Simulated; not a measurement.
# K started in the widest void in zincblende InP, 65 atoms, charge +1, part 4 of 4

unnamed code, PAW. Earlier steps stand in the parts before.

**5. HSE06 on the same atoms**

in.yaml reads:

```yaml
crystal:
  lattice:
    - [11.756020, 0.000000, 0.000000]
    - [0.000000, 11.756020, 0.000000]
    - [0.000000, 0.000000, 11.756020]
  atoms:
    - { symbol: In, position: [0.006448, 0.006237, 0.006617] }
    - { symbol: In, position: [0.995167, 0.994953, 0.498309] }
    - { symbol: In, position: [0.995168, 0.497932, 0.995333] }
    - { symbol: In, position: [0.989083, 0.507885, 0.508264] }
    - { symbol: In, position: [0.498147, 0.994953, 0.995333] }
    - { symbol: In, position: [0.508097, 0.988872, 0.508263] }
    - { symbol: In, position: [0.508092, 0.507878, 0.989257] }
    - { symbol: In, position: [0.497266, 0.497050, 0.497431] }
    - { symbol: In, position: [0.255110, 0.254897, 0.999864] }
    - { symbol: In, position: [0.237277, 0.237068, 0.527130] }
    - { symbol: In, position: [0.252067, 0.753958, 0.996533] }
    - { symbol: In, position: [0.248671, 0.749306, 0.500954] }
    - { symbol: In, position: [0.754169, 0.251856, 0.996533] }
    - { symbol: In, position: [0.749519, 0.248458, 0.500954] }
    - { symbol: In, position: [0.752355, 0.752142, 0.000120] }
    - { symbol: In, position: [0.748174, 0.747963, 0.500496] }
    - { symbol: In, position: [0.255106, 0.999482, 0.255275] }
    - { symbol: In, position: [0.252063, 0.996153, 0.754337] }
    - { symbol: In, position: [0.237269, 0.526742, 0.237451] }
    - { symbol: In, position: [0.248668, 0.500575, 0.749688] }
    - { symbol: In, position: [0.754169, 0.996153, 0.252229] }
    - { symbol: In, position: [0.752356, 0.999741, 0.752523] }
    - { symbol: In, position: [0.749517, 0.500572, 0.248837] }
    - { symbol: In, position: [0.748172, 0.500119, 0.748342] }
    - { symbol: In, position: [0.999693, 0.254895, 0.255277] }
    - { symbol: In, position: [0.996362, 0.251851, 0.754338] }
    - { symbol: In, position: [0.996362, 0.753956, 0.252230] }
    - { symbol: In, position: [0.999953, 0.752145, 0.752524] }
    - { symbol: In, position: [0.526950, 0.237054, 0.237453] }
    - { symbol: In, position: [0.500785, 0.248456, 0.749689] }
    - { symbol: In, position: [0.500784, 0.749304, 0.248838] }
    - { symbol: In, position: [0.500327, 0.747960, 0.748342] }
    - { symbol: P, position: [0.132373, 0.132162, 0.132542] }
    - { symbol: P, position: [0.112152, 0.111942, 0.636918] }
    - { symbol: P, position: [0.112155, 0.636539, 0.112321] }
    - { symbol: P, position: [0.123337, 0.626986, 0.627365] }
    - { symbol: P, position: [0.636750, 0.111945, 0.112322] }
    - { symbol: P, position: [0.627197, 0.123126, 0.627364] }
    - { symbol: P, position: [0.627196, 0.626984, 0.123505] }
    - { symbol: P, position: [0.621619, 0.621409, 0.621786] }
    - { symbol: P, position: [0.386058, 0.385845, 0.111891] }
    - { symbol: P, position: [0.372938, 0.372726, 0.625486] }
    - { symbol: P, position: [0.375061, 0.874441, 0.125427] }
    - { symbol: P, position: [0.373765, 0.871606, 0.627062] }
    - { symbol: P, position: [0.874653, 0.374848, 0.125427] }
    - { symbol: P, position: [0.871816, 0.373554, 0.627063] }
    - { symbol: P, position: [0.877636, 0.877424, 0.123656] }
    - { symbol: P, position: [0.872248, 0.872036, 0.625785] }
    - { symbol: P, position: [0.386057, 0.111503, 0.386229] }
    - { symbol: P, position: [0.375058, 0.125045, 0.874821] }
    - { symbol: P, position: [0.372935, 0.625101, 0.373104] }
    - { symbol: P, position: [0.373765, 0.626680, 0.871987] }
    - { symbol: P, position: [0.874650, 0.125045, 0.375227] }
    - { symbol: P, position: [0.877636, 0.123277, 0.877807] }
    - { symbol: P, position: [0.871815, 0.626681, 0.373933] }
    - { symbol: P, position: [0.872248, 0.625405, 0.872415] }
    - { symbol: P, position: [0.111714, 0.385848, 0.386230] }
    - { symbol: P, position: [0.125258, 0.374845, 0.874819] }
    - { symbol: P, position: [0.125258, 0.874437, 0.375225] }
    - { symbol: P, position: [0.123490, 0.877425, 0.877806] }
    - { symbol: P, position: [0.625315, 0.372721, 0.373102] }
    - { symbol: P, position: [0.626893, 0.373554, 0.871986] }
    - { symbol: P, position: [0.626894, 0.871605, 0.373931] }
    - { symbol: P, position: [0.625618, 0.872034, 0.872413] }
    - { symbol: K, position: [0.311126, 0.310916, 0.311301] }
  symmetry: { detect: false }
kpoints:
  mp_grid: { grid: [1, 1, 1], shift: [0.25, 0.25, 0.25] }
hamiltonian:
  xc: hse06
total_charge: 1
scf:
  occupations: { method: fermi_dirac, width: 0.01 }
output:
  forces: true
  eigenvalues: true
  populations: true
  charged_corrections: { epsilon: 12.5 }
  eigenstates: { kpoints: [[0.25, 0.25, 0.25]], e_range: [-6.0, 6.0], localisation: true }
```

Command:

```bash
> dft run in.yaml --threads 4 --pin off --max-ram 38950MiB --runs-dir r --events-out ev --progress --plain --backend cuda --devices 0, --max-vram 37GiB
```

The program printed:

```text
Pseudopotentials: kind: paw
Functional definition: HSE06
  parameter a = 0.25
  parameter omega = 0.11/bohr
  exchange = pbe_x - a*pbe_x_sr(omega) + a*exact_x_sr(omega)
  correlation = pbe_c
Crystal: 65 atoms, lattice volume = 1624.729 Å³
Basis set: ecut = 420 eV, 31559 PW (Γ), exchange–correlation on 160×160×160 points (8 copies of the dense FFT grid, shifted against one another)
Bands: 357, of which v1, the nominal top of the filled ones, is band 292 counted from 1 (291 counted from 0)
Symmetry: 1 space group operations
k-points: 1
Non-local potential: In, projectors of the file, l = 0: 2, l = 1: 2, l = 2: 2, l = 3: 2
Non-local potential: P, projectors of the file, l = 0: 2, l = 1: 2, l = 2: 2
Non-local potential: K, projectors of the file, l = 0: 3, l = 1: 2, l = 2: 2
PAW form: soft (Blöchl's): semilocal exchange-correlation on the pseudo side does not see the compensation charge
PAW frozen core: In, regenerated for the run's functional, and the local potential with it (the file was generated under x = pbe(κ = 0.804, μ = 0.2195149727645171), c = pbe(β = 0.06672455060314922))
PAW frozen core: P, regenerated for the run's functional, and the local potential with it (the file was generated under x = pbe(κ = 0.804, μ = 0.2195149727645171), c = pbe(β = 0.06672455060314922))
PAW frozen core: K, regenerated for the run's functional, and the local potential with it (the file was generated under x = pbe(κ = 0.804, μ = 0.2195149727645171), c = pbe(β = 0.06672455060314922))
PAW one-centre angular grid: In, 590 points (default); XC on 64 Gauss nodes
PAW one-centre angular grid: P, 110 points (default); XC on 64 Gauss nodes
PAW one-centre angular grid: K, 110 points (default); XC on 64 Gauss nodes
Initial density: superposition of atomic densities (neutral atoms scaled as one to the charged cell's electrons: chi_scale 0, normalization atom), corrected by the library's trained network
Initial wavefunctions: pseudopotential atomic-orbital guess
Functional: x = pbe(κ = 0.804, μ = 0.2195149727645171), c = pbe(β = 0.06672455060314922), warm-up for x = pbe(κ = 0.804, μ = 0.2195149727645171) + 0.25 (exact − pbe) at short range (hse, ω = 0.20786987370883472 Å⁻¹), c = pbe(β = 0.06672455060314922); HSE06 as pw.x's `hse` composes it (authors' and Libxc's form: `xc: wpbeh`)
SCF iter   1: F=—  HF=-204870.018224 eV  |F-HF|=—  |Δ(HF+E_count)|=         —  Δρ=5.13e-3  dr2=5.93e-1  ethr=1.77e-3  ⟨swp⟩=20.0  Hψ=1977  notcnv=2
preconditioner: auto → none  [insulator: Δε(μ)=1.633 eV  Ē_g=13.407 eV  σ=0.010 eV  W_gap=1.00  n_scr=340 (ndim 8)  ℏωp=22.2 eV  f_vac=0.018  D(μ)=0.00/eV (n_scr^D=0)]
SCF iter   2: F=—  HF=-204869.856449 eV  |F-HF|=—  |Δ(HF+E_count)|=   1.62e-1  Δρ=1.32e-3  dr2=6.14e-2  ethr=1.02e-4  ⟨swp⟩=18.0  Hψ=1334  notcnv=0
SCF iter   3: F=—  HF=-204869.850518 eV  |F-HF|=—  |Δ(HF+E_count)|=   5.93e-3  Δρ=6.74e-4  dr2=4.96e-2  ethr=1.05e-5  ⟨swp⟩=11.0  Hψ=1098  notcnv=0  defer=15
iter 4 solved again at ethr=3.65e-7 eV; its pass at ethr=8.48e-6 eV (dr2=2.13e-3 eV) is discarded
SCF iter   4: F=—  HF=-204869.843741 eV  |F-HF|=—  |Δ(HF+E_count)|=   6.78e-3  Δρ=4.18e-4  dr2=2.26e-3  ethr=3.65e-7  ⟨swp⟩=8.0  Hψ=1947  notcnv=0  defer=4
SCF iter   5: F=—  HF=-204869.844799 eV  |F-HF|=—  |Δ(HF+E_count)|=   1.06e-3  Δρ=1.45e-4  dr2=9.81e-4  ethr=3.65e-7  ⟨swp⟩=7.0  Hψ=885  notcnv=0  defer=4
SCF iter   6: F=-204869.844735 eV  HF=-204869.844759 eV  |F-HF|=2.37e-5  |Δ(HF+E_count)|=   4.03e-5  Δρ=4.37e-5  dr2=7.40e-5  ethr=1.68e-7  ⟨swp⟩=6.0  Hψ=780  notcnv=0  defer=1
SCF 1 stopped early in 6 iterations: F = -204869.844735 eV  dr2 = 7.40e-5
Initial density: handed on by an earlier stage of this run
Initial wavefunctions: those handed on with the density
Functional: x = pbe(κ = 0.804, μ = 0.2195149727645171) + 0.25 (exact − pbe) at short range (hse, ω = 0.20786987370883472 Å⁻¹), c = pbe(β = 0.06672455060314922); HSE06 as pw.x's `hse` composes it (authors' and Libxc's form: `xc: wpbeh`)
Exchange kernel: α = 0.2500, screened, ω = 0.2079 Å⁻¹, Wigner–Seitz truncation, v(0) = 972.5779 eV·Å³, q-mesh 1×1×1, nearest image of the exchange supercell L = 11.76 Å, pair-density grid 54×54×54, without the augmentation charges, whose exchange is taken in its separable form (sized by the pseudopotential files, 80×80×80 at the most)
Frozen-core exchange: fock
SCF iter   1: F=—  HF=-205015.309949 eV  |F-HF|=—  |Δ(HF+E_count)|=         —  Δρ=5.28e-3  dr2=2.82e-1  ethr=1.27e-7  ⟨swp⟩=15.0  Hψ=2618  notcnv=0
preconditioner: auto → none  [insulator: Δε(μ)=2.396 eV  Ē_g=15.268 eV  σ=0.010 eV  W_gap=1.00  n_scr=340 (ndim 8)  ℏωp=22.2 eV  f_vac=0.014  D(μ)=0.00/eV (n_scr^D=0)]
SCF iter   2: F=—  HF=-205015.243826 eV  |F-HF|=—  |Δ(HF+E_count)|=   6.61e-2  Δρ=1.81e-3  dr2=6.66e-2  ethr=1.27e-7  ⟨swp⟩=6.0  Hψ=1613  notcnv=0
SCF iter   3: F=—  HF=-205015.451630 eV  |F-HF|=—  |Δ(HF+E_count)|=   2.08e-1  Δρ=1.39e-3  dr2=1.36e-1  ethr=1.27e-7  ⟨swp⟩=8.0  Hψ=1816  notcnv=0
SCF iter   4: F=—  HF=-205015.464950 eV  |F-HF|=—  |Δ(HF+E_count)|=   1.33e-2  Δρ=9.83e-4  dr2=2.09e-1  ethr=1.27e-7  ⟨swp⟩=8.0  Hψ=1893  notcnv=0
SCF iter   5: F=—  HF=-205015.432074 eV  |F-HF|=—  |Δ(HF+E_count)|=   3.29e-2  Δρ=4.19e-4  dr2=3.79e-2  ethr=1.27e-7  ⟨swp⟩=7.0  Hψ=1525  notcnv=0
SCF iter   6: F=—  HF=-205015.425323 eV  |F-HF|=—  |Δ(HF+E_count)|=   6.75e-3  Δρ=9.86e-5  dr2=2.18e-3  ethr=1.27e-7  ⟨swp⟩=5.0  Hψ=1339  notcnv=0
SCF iter   7: F=—  HF=-205015.428896 eV  |F-HF|=—  |Δ(HF+E_count)|=   3.57e-3  Δρ=1.16e-4  dr2=3.52e-4  ethr=1.27e-7  ⟨swp⟩=6.0  Hψ=1252  notcnv=0
SCF iter   8: F=-205015.428790 eV  HF=-205015.428809 eV  |F-HF|=1.86e-5  |Δ(HF+E_count)|=   8.72e-5  Δρ=1.52e-5  dr2=4.50e-5  ethr=5.06e-8  ⟨swp⟩=3.0  Hψ=749  notcnv=0
SCF 2 stopped early in 8 iterations: F = -205015.428790 eV  dr2 = 4.50e-5
  Residual-converged pass: ⟨swp⟩=5.0  Hψ=1195  notcnv=0  max |occ|·‖R‖ = 6.2e-6 eV (tolerance 6.7e-6 eV)  dr2=4.85e-5  dr2_onsite=4.03e-7  max |Δocc| = 0.0e0
hybrid outer 1: dexx = +2.119e-1 eV, tail = 2.95e-4 eV
SCF iter   1: F=—  HF=-205015.423384 eV  |F-HF|=—  |Δ(HF+E_count)|=         —  Δρ=4.53e-5  dr2=5.36e-5  ethr=2.53e-7  ⟨swp⟩=10.0  Hψ=938  notcnv=0
preconditioner: auto → none  [insulator: Δε(μ)=2.431 eV  Ē_g=15.238 eV  σ=0.010 eV  W_gap=1.00  n_scr=340 (ndim 8)  ℏωp=22.2 eV  f_vac=0.015  D(μ)=0.00/eV (n_scr^D=0)]
SCF iter   2: F=—  HF=-205015.423384 eV  |F-HF|=—  |Δ(HF+E_count)|=   7.82e-8  Δρ=1.38e-5  dr2=5.38e-6  ethr=8.41e-9  ⟨swp⟩=4.0  Hψ=989  notcnv=0
SCF iter   3: F=—  HF=-205015.423392 eV  |F-HF|=—  |Δ(HF+E_count)|=   7.74e-6  Δρ=9.08e-6  dr2=3.82e-6  ethr=7.04e-10  ⟨swp⟩=7.0  Hψ=1125  notcnv=0  defer=6
SCF iter   4: F=—  HF=-205015.423391 eV  |F-HF|=—  |Δ(HF+E_count)|=   5.62e-7  Δρ=3.28e-6  dr2=1.27e-6  ethr=6.25e-10  ⟨swp⟩=4.0  Hψ=735  notcnv=0
SCF iter   5: F=—  HF=-205015.423391 eV  |F-HF|=—  |Δ(HF+E_count)|=   2.33e-7  Δρ=1.60e-6  dr2=1.78e-7  ethr=1.89e-10  ⟨swp⟩=4.0  Hψ=747  notcnv=0
SCF iter   6: F=—  HF=-205015.423391 eV  |F-HF|=—  |Δ(HF+E_count)|=   2.36e-7  Δρ=1.13e-6  dr2=7.73e-8  ethr=2.46e-11  ⟨swp⟩=7.0  Hψ=1103  notcnv=0  defer=24
SCF iter   7: F=-205015.423391 eV  HF=-205015.423391 eV  |F-HF|=1.21e-8  |Δ(HF+E_count)|=   1.38e-8  Δρ=2.92e-7  dr2=1.46e-8  ethr=1.25e-11  ⟨swp⟩=7.0  Hψ=808  notcnv=0  defer=10
SCF 3 converged in 7 iterations: F = -205015.423391 eV  dr2 = 1.46e-8
  Residual-converged pass: ⟨swp⟩=3.0  Hψ=773  notcnv=0  max |occ|·‖R‖ = 2.4e-6 eV (tolerance 2.5e-6 eV)  dr2=1.60e-8  dr2_onsite=1.09e-10  max |Δocc| = 0.0e0
[... from here the SCF cycle lines were not kept, up to the last twenty ...]
hybrid outer 2: dexx = +9.094e-6 eV, tail = 6.57e-8 eV, Δε = 3.52e-3 eV (about 7.17e-5 eV left of the loop's levels), ΔF = 7.06e-3 eV/Å (tail 7.50e-4)
NSCF: frozen V_eff on 1 k-points
hybrid SCF converged: 2 outer / 15 inner (+6 warm-up), last move |dexx| = 9.09e-6 eV, tail = 6.57e-8 eV
Stability not checked: this state was not tested for a lower state beside it, because the functional holds exact exchange (a hybrid, or Hartree-Fock), whose exchange loop this test does not read (fock_operator; see scf.lower_state_search)
Free energy (F): -205015.423391 eV
Harris-Foulkes:  -205015.423391 eV  (|F-HF|=1.21e-8)
Internal energy: -205015.423391 eV  (E = F + TS)
E sigma→0 (E₀):  -205015.423391 eV
Fermi energy:    7.631060 eV
--- Per-component energies (eV) ---
  E_band       = -2634.378373
  E_kinetic    = 10290.073077
  E_local      = -45200.878393  (includes V_loc(G=0)·N_el)
  E_nonlocal   = 12850.466837
  E_hartree    = 17863.134691
  E_xc         = -7169.208009
  E_vxc        = -4234.673437  (∫ρ·V_xc dr)
  E_exx        = -1318.134449  (= α·E_x^exact, valence–valence)
  E_paw        = -152661.745688  (= ΣΔE_a)
  E_vpaw       = -9429.361880  (= ΣTr[D̂ρ^β])
  E_aug_tail   = 0.000953  (compensation charges beyond the density's cutoff)
  E_ewald      = -39682.929718
  E_core_change = 13.797323  (= ΣΔE_core)
  E_smearing   = -0.000000  (= −TS)
  E_closure    = -0.000015  (closes the sum)
  E_deformation_potential = 13.195133  (in the stress; not in F)
  Σ components = -205015.423391   (vs F -205015.423391, Δ=0.00e0)
--- Forces (eV/Å), atoms counted from 1 ---
  atom   1  In     0.00120324     0.00107327     0.00114851
  atom   2  In    -0.01666740    -0.01663860     0.00210623
  atom   3  In    -0.01670239     0.00199561    -0.01658419
  atom   4  In     0.00863950    -0.00141915    -0.00130654
  atom   5  In     0.00200265    -0.01656349    -0.01658980
  atom   6  In    -0.00143939     0.00867048    -0.00143893
  atom   7  In    -0.00135017    -0.00122724     0.00863524
  atom   8  In    -0.00710610    -0.00706003    -0.00712829
  atom   9  In     0.00258417     0.00268919    -0.02498045
  atom  10  In     0.00404470     0.00406347     0.03475143
  atom  11  In    -0.02269277     0.00007050    -0.00539290
  atom  12  In    -0.01366979     0.00248637     0.01377352
  atom  13  In     0.00007874    -0.02276353    -0.00540186
  atom  14  In     0.00244833    -0.01357096     0.01379744
  atom  15  In     0.00339572     0.00343538    -0.00568333
  atom  16  In    -0.00913695    -0.00906948     0.00777812
  atom  17  In     0.00276396    -0.02499549     0.00273079
  atom  18  In    -0.02263339    -0.00543660     0.00003444
  atom  19  In     0.00416041     0.03480719     0.00397166
  atom  20  In    -0.01363299     0.01373961     0.00238483
  atom  21  In    -0.00001953    -0.00547197    -0.02255351
  atom  22  In     0.00341790    -0.00559388     0.00339742
  atom  23  In     0.00244933     0.01385517    -0.01362749
  atom  24  In    -0.00911752     0.00767929    -0.00914067
  atom  25  In    -0.02494104     0.00273403     0.00274605
  atom  26  In    -0.00542576    -0.02256983     0.00001375
  atom  27  In    -0.00539545    -0.00002292    -0.02252651
  atom  28  In    -0.00567338     0.00339570     0.00343109
  atom  29  In     0.03490175     0.00425236     0.00401088
  atom  30  In     0.01390359    -0.01362119     0.00238011
  atom  31  In     0.01389462     0.00252129    -0.01362303
  atom  32  In     0.00777113    -0.00907667    -0.00914048
  atom  33  P     -0.00335752    -0.00330605    -0.00338012
  atom  34  P      0.03867577     0.03859091    -0.03977904
  atom  35  P      0.03862038    -0.03978905     0.03868536
  atom  36  P      0.00670100     0.00347549     0.00350754
  atom  37  P     -0.03976153     0.03850789     0.03854664
  atom  38  P      0.00346204     0.00668982     0.00365814
  atom  39  P      0.00347052     0.00345996     0.00669055
  atom  40  P     -0.00066085    -0.00071797    -0.00062159
  atom  41  P     -0.00919044    -0.00914479    -0.01295954
  atom  42  P     -0.01236014    -0.01232546    -0.01318243
  atom  43  P      0.00517048     0.00342774    -0.00017160
  atom  44  P      0.00653287     0.00175051     0.00083959
  atom  45  P      0.00349686     0.00524143    -0.00020249
  atom  46  P      0.00177664     0.00651110     0.00083548
  atom  47  P      0.00454144     0.00461189     0.01317651
  atom  48  P      0.00825041     0.00824099    -0.00610152
  atom  49  P     -0.00915704    -0.01299327    -0.00907058
  atom  50  P      0.00528557    -0.00015229     0.00344458
  atom  51  P     -0.01228430    -0.01322293    -0.01222508
  atom  52  P      0.00659659     0.00082422     0.00179573
  atom  53  P      0.00352712    -0.00009914     0.00518505
  atom  54  P      0.00441604     0.01328908     0.00450474
  atom  55  P      0.00182960     0.00086890     0.00642013
  atom  56  P      0.00823870    -0.00602562     0.00823267
  atom  57  P     -0.01290246    -0.00927865    -0.00921985
  atom  58  P     -0.00007348     0.00521186     0.00348965
  atom  59  P     -0.00011970     0.00345242     0.00525767
  atom  60  P      0.01320898     0.00457018     0.00456930
  atom  61  P     -0.01326554    -0.01231367    -0.01220412
  atom  62  P      0.00081967     0.00650490     0.00165865
  atom  63  P      0.00080002     0.00177093     0.00651837
  atom  64  P     -0.00606288     0.00821039     0.00829203
  atom  65  K      0.02173440     0.02180556     0.02180033
  max |Σ_I F_I| component: 3.57e-5 eV/Å
--- Charged-cell corrections in eV (Makov–Payne, q = +1.000 e, ε = 12.500) ---
  F (periodic)     = -205015.423391  (uncorrected; the corrections below are reported, never added to it)
  E_corr1          = +0.139013  (monopole, q²α_M/2εL)
  F Makov-Payne    = -205015.284377  (F + E_corr1; no measured alignment; for a localised charge, not one spread in a band: unchecked)
--- Band table (eV) ---
  k-point 0: bands = [... 280 lower levels ..., "5.6429", "5.6662", "5.6755", "5.6755", "5.6871", "5.7059", "5.7059", "6.0229", "6.0495", "6.0495", "6.4124", "6.4124", "8.8428", "8.9710", "9.1424", "9.1424", "9.4044", "9.5806", "9.5806", "9.5855", "9.6851", "9.7511", "9.7511", "9.8826", ... 53 higher levels ...]
--- Löwdin populations: 65 sites ---
  site symbol       q [e]
     0     In     12.6291
     1     In     12.6348
     2     In     12.6348
     3     In     12.6556
     4     In     12.6348
     5     In     12.6556
     6     In     12.6556
     7     In     12.6555
     8     In     12.6614
     9     In     12.6788
    10     In     12.6409
    11     In     12.6369
    12     In     12.6409
    13     In     12.6369
    14     In     12.6393
    15     In     12.6469
    16     In     12.6614
    17     In     12.6409
    18     In     12.6788
    19     In     12.6369
    20     In     12.6409
    21     In     12.6393
    22     In     12.6369
    23     In     12.6469
    24     In     12.6614
    25     In     12.6409
    26     In     12.6409
    27     In     12.6393
    28     In     12.6788
    29     In     12.6369
    30     In     12.6369
    31     In     12.6469
    32      P      5.3148
    33      P      5.2810
    34      P      5.2810
    35      P      5.2900
    36      P      5.2810
    37      P      5.2900
    38      P      5.2900
    39      P      5.2865
    40      P      5.3958
    41      P      5.2896
    42      P      5.2902
    43      P      5.2893
    44      P      5.2902
    45      P      5.2893
    46      P      5.2899
    47      P      5.2911
    48      P      5.3958
    49      P      5.2902
    50      P      5.2896
    51      P      5.2893
    52      P      5.2902
    53      P      5.2899
    54      P      5.2893
    55      P      5.2911
    56      P      5.3958
    57      P      5.2902
    58      P      5.2902
    59      P      5.2899
    60      P      5.2896
    61      P      5.2893
    62      P      5.2893
    63      P      5.2911
    64      K      8.1613
  spilling = 0.002648 (of n_electrons = 584.000000)
```

Run time: 53 s. Hardware: 1 × NVIDIA H100 80GB HBM3 with 4 threads of AMD EPYC 7R13, shared host; peak host memory 4.3 GiB.

Spacing of the frontier levels at the single k point (¼, ¼, ¼): 2.43 eV (6.412 to 8.843 eV). This point lies off Γ, so the spacing can exceed the gap by much.

The states next to the gap (eigenstates.tsv), from the top filled level:

```csv
level (eV),spin,filling,atoms sharing it,main element,its share,largest atom
-0.36,both,2.00,40.7,P,0.76,–
-0.36,both,2.00,40.7,P,0.76,–
0.00,both,2.00,47.8,P,0.79,–
0.00,both,2.00,47.8,P,0.79,–
2.43,both,0.00,32.1,In,0.50,–
2.56,both,0.00,45.1,In,0.50,–
2.73,both,0.00,29.6,In,0.52,–
2.73,both,0.00,29.6,In,0.52,–
```

**6. Outcome**

What follows sums up all 4 parts.

| level | time | top filled to lowest empty (eV) |
| --- | --- | --- |
| PBEsol, relaxation | 10 s (GPU) | 1.59 |
| HSE06 | 55 s (GPU) | 2.47 |
| HSE06, at the band's top | 53 s (GPU) | 2.43 |

| quantity | value |
| --- | --- |
| relaxation | 5 recorded steps, 2.25 eV gained |
| largest shift | 0.36 Å (In8) |
| barrier forwards, backwards | 1.21, 1.07 eV |
| jump | K by 2.55 Å |
| band iterations | 4 |
| top less start by HSE06 | 1.33 eV |

**What this shows.** The relaxation lowers the energy by 2.25 eV; the largest shift is 0.36 Å (In8). The PBEsol barrier is 1.21 eV forwards and 1.07 eV back, about 47 times kT at 300 K, without charge corrections. The cell's size and k points aren't converged for it. The top is a first-order saddle. On the same two geometries HSE06 gives 1.33 eV. At the same k points, PBEsol gives a spacing 0.88 eV smaller than the 2.47 eV of HSE06. In a defect cell this spacing can involve defect levels, so it need not be the gap.
